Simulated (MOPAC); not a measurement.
**AM1 run of InCNCl2 (SMILES N#[C][In]([Cl])[Cl])**

What is the adiabatic ionisation energy of InCNCl2 at AM1? 

The results are computed with MOPAC 23.2.5.

7 further runs of the same task are left out: 1 that didn't finish, 6 set aside as unsound or not needed.

### Step 1. The structure to begin with

InCNCl2: 5 atoms, total charge 0, spin state singlet. SMILES: `N#[C][In]([Cl])[Cl]`. All atoms were displaced at random from a relaxed shape. The run starts from this shape.

Bond lengths: N1–C2 1.166 Å, C2–In3 2.082 Å, In3–Cl4 2.284 Å, In3–Cl5 2.281 Å. Angles: N1–C2–In3 179.4°, C2–In3–Cl4 120.8°, C2–In3–Cl5 120.7°, Cl4–In3–Cl5 118.5°.

### Step 2. A structure relaxation at AM1

File input.mop:

```
GNORM=0.02 CYCLES=300 MULLIK DISP CHARGE=0 GRADIENTS AM1 THREADS=1 AUX(PRECISION=6)
CCl2InN

N      0.990469    -1.475258     1.966915
C      0.564290    -0.823720     1.099479
In    -0.209311     0.324450    -0.455074
Cl    -1.881323    -0.481697    -1.786032
Cl     0.613898     2.407401    -0.885926
```

Run with:

```bash
mopac input.mop
```

input.out, shortened:

```text
MOPAC v23.2.5
AM1 CALCULATION RESULTS
[...]
 *  GNORM      - EXIT WHEN GRADIENT NORM DROPS BELOW 0.020
[...]
           Empirical Formula: C N In Cl2  =     5 atoms
      MOLECULAR POINT GROUP   :   C2v
[...]
 CYCLE:     1 TIME:   0.000 TIME LEFT:  2.00D  GRAD.:    46.898 HEAT: -12.09870
[...]
 CYCLE:    46 TIME:   0.000 TIME LEFT:  2.00D  GRAD.:     0.098 HEAT: -14.14464
[...]
     SCF FIELD WAS ACHIEVED
[...]
                              SUM =        -14.14464 KCAL/MOL = FINAL HEAT OF FORMATION
          TOTAL ENERGY            =      -1138.20394 EV
          ELECTRONIC ENERGY       =      -2268.82271 EV
          CORE-CORE REPULSION     =       1130.61876 EV
          COSMO AREA              =        145.52 SQUARE ANGSTROMS
          COSMO VOLUME            =        131.95 CUBIC ANGSTROMS
          GRADIENT NORM           =          0.09771          =       0.04370 PER ATOM
          IONIZATION POTENTIAL    =         12.282575 EV
          HOMO LUMO ENERGIES (EV) =        -12.283 -2.872
          NO. OF FILLED LEVELS    =         13
          MOLECULAR WEIGHT        =        211.7437         POINT GROUP:  C2v
[...]
                             CARTESIAN COORDINATES
   1    N        0.994467334    -1.474925462     1.981653448
   2    C        0.567223190    -0.835624190     1.109379970
   3   In       -0.197792049     0.308840547    -0.444239599
   4   Cl       -1.936552404    -0.512727783    -1.819372293
   5   Cl        0.644177163     2.473242821    -0.887110360
           Empirical Formula: C N In Cl2  =     5 atoms
      MOLECULAR POINT GROUP   :   C2v
[...]
              NET ATOMIC CHARGES AND DIPOLE CONTRIBUTIONS
  ATOM NO.   TYPE          CHARGE      No. of ELECS.   s-Pop       p-Pop
    1          N          -0.018436        5.0184     1.81476     3.20368
    2          C          -0.259379        4.2594     1.35874     2.90064
    3         In           0.585045        2.4150     1.13421     1.28075
    4         Cl          -0.153545        7.1535     1.97695     5.17659
    5         Cl          -0.153685        7.1537     1.97696     5.17673
 DIPOLE           X         Y         Z       TOTAL
 POINT-CHG.    -0.398     0.592    -0.809     1.079
 HYBRID         0.007    -0.010     0.011     0.016
 SUM           -0.391     0.582    -0.799     1.063
[...]
 * JOB ENDED NORMALLY *
[...]
```

Run time: 0.12 s. Hardware: 1 thread of Arm Neoverse N1, shared host.

Step by step:

| step | energy from the first frame kept (eV) | largest force (eV/Å) |
| --- | --- | --- |
| 0 | 0.0000 | 1.1910 |
| 2 | -0.0595 | 2.2078 |
| 4 | -0.0844 | 0.8035 |
| 6 | -0.0882 | 0.0671 |
| 8 | -0.0883 | 0.1386 |
| 10 | -0.0885 | 0.0234 |
| 12 | -0.0887 | 0.0085 |
| 14 | -0.0887 | 0.0077 |
| 16 | -0.0885 | 0.0403 |
| 18 | -0.0886 | 0.0213 |
| 20 | -0.0887 | 0.0028 |
| 22 | -0.0887 | 0.0045 |
| 24 | -0.0887 | 0.0042 |
| 26 | -0.0887 | 0.0036 |
| 28 | -0.0887 | 0.0036 |
| 30 | -0.0887 | 0.0033 |
| 32 | -0.0887 | 0.0035 |
| 34 | -0.0887 | 0.0030 |
| 36 | -0.0887 | 0.0028 |
| 38 | -0.0887 | 0.0019 |
| 40 | -0.0887 | 0.0044 |
| 42 | -0.0887 | 0.0047 |
| 44 | -0.0887 | 0.0036 |
| 45 | -0.0887 | 0.0035 |

After the run. Bond lengths: N1–C2 1.163 Å, C2–In3 2.076 Å, In3–Cl4 2.364 Å, In3–Cl5 2.364 Å. Angles: N1–C2–In3 179.9°, C2–In3–Cl4 121.0°, C2–In3–Cl5 120.9°, Cl4–In3–Cl5 118.1°.

### Step 3. The doublet cation: a structure relaxation at AM1

File ccl2inn.mop:

```
DOUBLET DISP UHF GNORM=0.05 CHARGE=1 CYCLES=300 AM1 AUX(PRECISION=6) THREADS=1
CCl2InN

N      0.994467 +1    -1.474925 +1     1.981653 +1
C      0.567223 +1    -0.835624 +1     1.109380 +1
In    -0.197792 +1     0.308841 +1    -0.444240 +1
Cl    -1.936552 +1    -0.512728 +1    -1.819372 +1
Cl     0.644177 +1     2.473243 +1    -0.887110 +1
```

Run with:

```bash
mopac ccl2inn.mop
```

ccl2inn.out, shortened:

```text
MOPAC v23.2.5
AM1 CALCULATION RESULTS
[...]
 *  GNORM      - EXIT WHEN GRADIENT NORM DROPS BELOW 0.050
[...]
           Empirical Formula: C N In Cl2  =     5 atoms
      MOLECULAR POINT GROUP   :   C2v
[...]
 CYCLE:     1 TIME:   0.016 TIME LEFT:  2.00D  GRAD.:    83.274 HEAT:  254.4140
[...]
 CYCLE:    57 TIME:   0.000 TIME LEFT:  2.00D  GRAD.:     0.027 HEAT:  243.2985
[...]
     SCF FIELD WAS ACHIEVED
[...]
                              SUM =        243.29851 KCAL/MOL = FINAL HEAT OF FORMATION
          TOTAL ENERGY            =      -1127.04015 EV
          ELECTRONIC ENERGY       =      -2249.40982 EV
          CORE-CORE REPULSION     =       1122.36966 EV
          COSMO AREA              =        146.49 SQUARE ANGSTROMS
          COSMO VOLUME            =        134.64 CUBIC ANGSTROMS
          GRADIENT NORM           =          0.02694          =       0.01205 PER ATOM
          IONIZATION POTENTIAL    =         17.330717 EV
          ALPHA SOMO LUMO (EV)    =        -17.399 -8.274
          BETA  SOMO LUMO (EV)    =        -17.331 -9.592
          NO. OF ALPHA ELECTRONS  =         13
          NO. OF BETA  ELECTRONS  =         12
          MOLECULAR WEIGHT        =        211.7437         POINT GROUP:  Cs
[...]
                             CARTESIAN COORDINATES
   1    N        1.321434704    -1.102732536     2.103864882
   2    C        0.720560563    -0.702795496     1.193631085
   3   In       -0.358323503    -0.023405401    -0.410913644
   4   Cl       -1.969919384    -0.138258904    -2.094288095
   5   Cl        0.671674058     2.385437432    -0.798024103
           Empirical Formula: C N In Cl2  =     5 atoms
      MOLECULAR POINT GROUP   :   Cs
[...]
              NET ATOMIC CHARGES AND DIPOLE CONTRIBUTIONS
  ATOM NO.   TYPE          CHARGE      No. of ELECS.   s-Pop       p-Pop
    1          N           0.142583        4.8574     1.81550     3.04192
    2          C          -0.276739        4.2767     1.32454     2.95220
    3         In           0.760875        2.2391     1.17267     1.06645
    4         Cl           0.054941        6.9451     1.97971     4.96535
    5         Cl           0.318340        6.6817     1.98806     4.69360
 DIPOLE           X         Y         Z       TOTAL
 POINT-CHG.     0.506     2.500    -1.018     2.746
 HYBRID        -0.002     0.156    -0.105     0.188
 SUM            0.504     2.656    -1.123     2.927
[...]
 * JOB ENDED NORMALLY *
[...]
```

Wall time 0.24 s (1 thread of Arm Neoverse N1, shared host).

Step by step:

| step | energy from the first frame kept (eV) | largest force (eV/Å) |
| --- | --- | --- |
| 0 | 0.0000 | 2.9089 |
| 3 | -0.2985 | 0.6356 |
| 6 | -0.3623 | 0.3518 |
| 9 | -0.4273 | 0.6581 |
| 12 | -0.4688 | 0.2190 |
| 15 | -0.4780 | 0.0705 |
| 18 | -0.4792 | 0.0558 |
| 21 | -0.4802 | 0.0479 |
| 24 | -0.4809 | 0.0675 |
| 27 | -0.4815 | 0.0392 |
| 30 | -0.4814 | 0.0623 |
| 33 | -0.4819 | 0.0191 |
| 36 | -0.4816 | 0.0376 |
| 39 | -0.4819 | 0.0507 |
| 42 | -0.4819 | 0.0798 |
| 45 | -0.4816 | 0.2844 |
| 48 | -0.4820 | 0.0611 |
| 51 | -0.4820 | 0.0084 |
| 54 | -0.4820 | 0.0062 |
| 56 | -0.4820 | 0.0008 |

After the run. Bond lengths: N1–C2 1.162 Å, C2–In3 2.049 Å, In3–Cl4 2.333 Å, In3–Cl5 2.648 Å. Angles: N1–C2–In3 179.1°, C2–In3–Cl4 155.8°, C2–In3–Cl5 102.2°, Cl4–In3–Cl5 102.0°.

### Step 4. What came out

At AM1:

| quantity | value |
| --- | --- |
| run 1, AM1: total energy at the end | -41.82822 Eh |
| run 1, AM1: dipole moment | 1.06 D |
| run 1, AM1: HOMO energy | -12.28 eV |
| run 1, AM1: LUMO energy | -2.87 eV |
| run 1, AM1: HOMO–LUMO gap | 9.41 eV |
| run 1, AM1: heat of formation | -14.1 kcal/mol |
| doublet cation: total energy at the end | -41.41796 Eh |
| doublet cation: HOMO energy (over α and β) | -17.33 eV |
| doublet cation: LUMO energy (over α and β) | -9.59 eV |
| doublet cation: heat of formation | 243.3 kcal/mol |
| doublet cation: ⟨S²⟩ | 0.753 |
| adiabatic ionisation energy (to the doublet cation, no zero-point term) | 11.164 eV |

In words: The adiabatic ionisation energy (to the doublet cation, no zero-point term) is 11.16 eV (257 kcal/mol). The optimisation (run 1, AM1) took 45 steps and changed the energy by -0.089 eV. The optimisation (doublet cation) took 56 steps and changed the energy by -0.482 eV.
